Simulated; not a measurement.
# Cs3LaF2: from a guess to a relaxed structure

Aim: relax a trial structure of Cs3LaF2 and see where it ends.

Method: DFT PBE, scalar-relativistic, plane waves, PAW.

2 further runs of the same task are left out: 1 that didn't finish, 1 set aside as unsound or not needed.

## Step 1: The system as given

The structure is tetragonal, space group P4/mmm (No. 123). The conventional cell has a = 5.922 Å, b = 5.922 Å, c = 5.872 Å, α = 90.00°, β = 90.00°, γ = 90.00°. Around Cs (site symmetry mmm) lie 2 La at 2.96 Å and 2 F at 2.96 Å. Cs (site symmetry 4/mmm) is surrounded by 2 La at 2.94 Å. La (site symmetry 4/mmm) is surrounded by 6 Cs at 2.94 to 2.96 Å. F (site symmetry 4/mmm) has 2 F at 2.94 Å in its first shell of neighbours. Around F (site symmetry 4/mmm) lie 2 F at 2.94 Å and 4 Cs at 2.96 Å.

Coordinates:

```xyz
6
Lattice="5.9216 0.0000 0.0000 0.0000 5.9216 0.0000 0.0000 0.0000 5.8724" Properties=species:S:1:pos:R:3 pbc="T T T"
Cs    0.0000    2.9608    0.0000
Cs    2.9608    0.0000    0.0000
Cs    2.9608    2.9608    2.9362
La    2.9608    2.9608    0.0000
F     0.0000    0.0000    2.9362
F     0.0000    0.0000    0.0000
```

Recipe of the guess: random cell by space group and Wyckoff sites (P4/mmm, No. 123). Lengths come from tabulated atomic sizes and are only a guess.

## Step 2: Probe: one point on a coarse mesh

The input, input.yaml:

```yaml
crystal:
  lattice:
    - [5.92164991, 0.0, 0.0]
    - [0.0, 5.92164991, 0.0]
    - [0.0, 0.0, 5.87236843]
  atoms:
    - { symbol: Cs, position: [0.0, 0.5, 0.0] }
    - { symbol: Cs, position: [0.5, 0.0, 0.0] }
    - { symbol: Cs, position: [0.5, 0.5, 0.5] }
    - { symbol: La, position: [0.5, 0.5, 0.0] }
    - { symbol: F, position: [0.0, 0.0, 0.5] }
    - { symbol: F, position: [0.0, 0.0, 0.0] }
basis:
  ecutwfc: 420
kpoints:
  mp_grid: { grid: [4, 4, 4] }
hamiltonian:
  xc: pbe
scf:
  occupations: { method: gaussian, width: 0.1 }
  lower_state_search: "off"
output:
  forces: true
  stress: true
  eigenvalues: true
```

Started as:

```console
dft run input.yaml --threads 1 --pin off --max-ram 2560MiB --backend cpu --events-out ev --progress --plain --runs-dir out
```

The log of the run, shortened:

```text
[...]
SCF converged after 13 iterations
Free energy (F): -24874.907833 eV
[...]
E sigma→0 (E₀):  -24874.900272 eV
Entropy (-TS):   -0.015122 eV (-2.520 meV/atom)
Fermi energy:    6.564091 eV
[...]
--- Forces (eV/Å), atoms counted from 1 ---
  atom   1  Cs     0.00000000     0.00000000     0.00000000
  atom   2  Cs     0.00000000    -0.00000000     0.00000000
  atom   3  Cs     0.00000000     0.00000000     0.00000000
  atom   4  La    -0.00000000    -0.00000000     0.00000000
  atom   5  F     -0.00000000     0.00000000     0.00000000
  atom   6  F     -0.00000000    -0.00000000     0.00000000
[...]
--- Stress (GPa, compression-positive) ---
        1.939074       0.000000       0.000000
        0.000000       1.939074       0.000000
        0.000000       0.000000       8.057825
  P = ⅓ Tr σ = 3.9787 GPa (39.787 kbar)
--- Band table (eV; the first three rows and the last of 18) ---
[...]
```

Run time: 12 s. Hardware: 1 thread of Intel Xeon Platinum 8223CL at 3.00GHz (Skylake/Cascade Lake), shared host; peak memory 0.53 GiB.

Read-out: pressure 4.0 GPa, largest force 0.00 eV/Å, gap on this mesh none (metal). A guess like this is first relaxed loosely on the coarse mesh.

(Continued in part 2 of 4.)
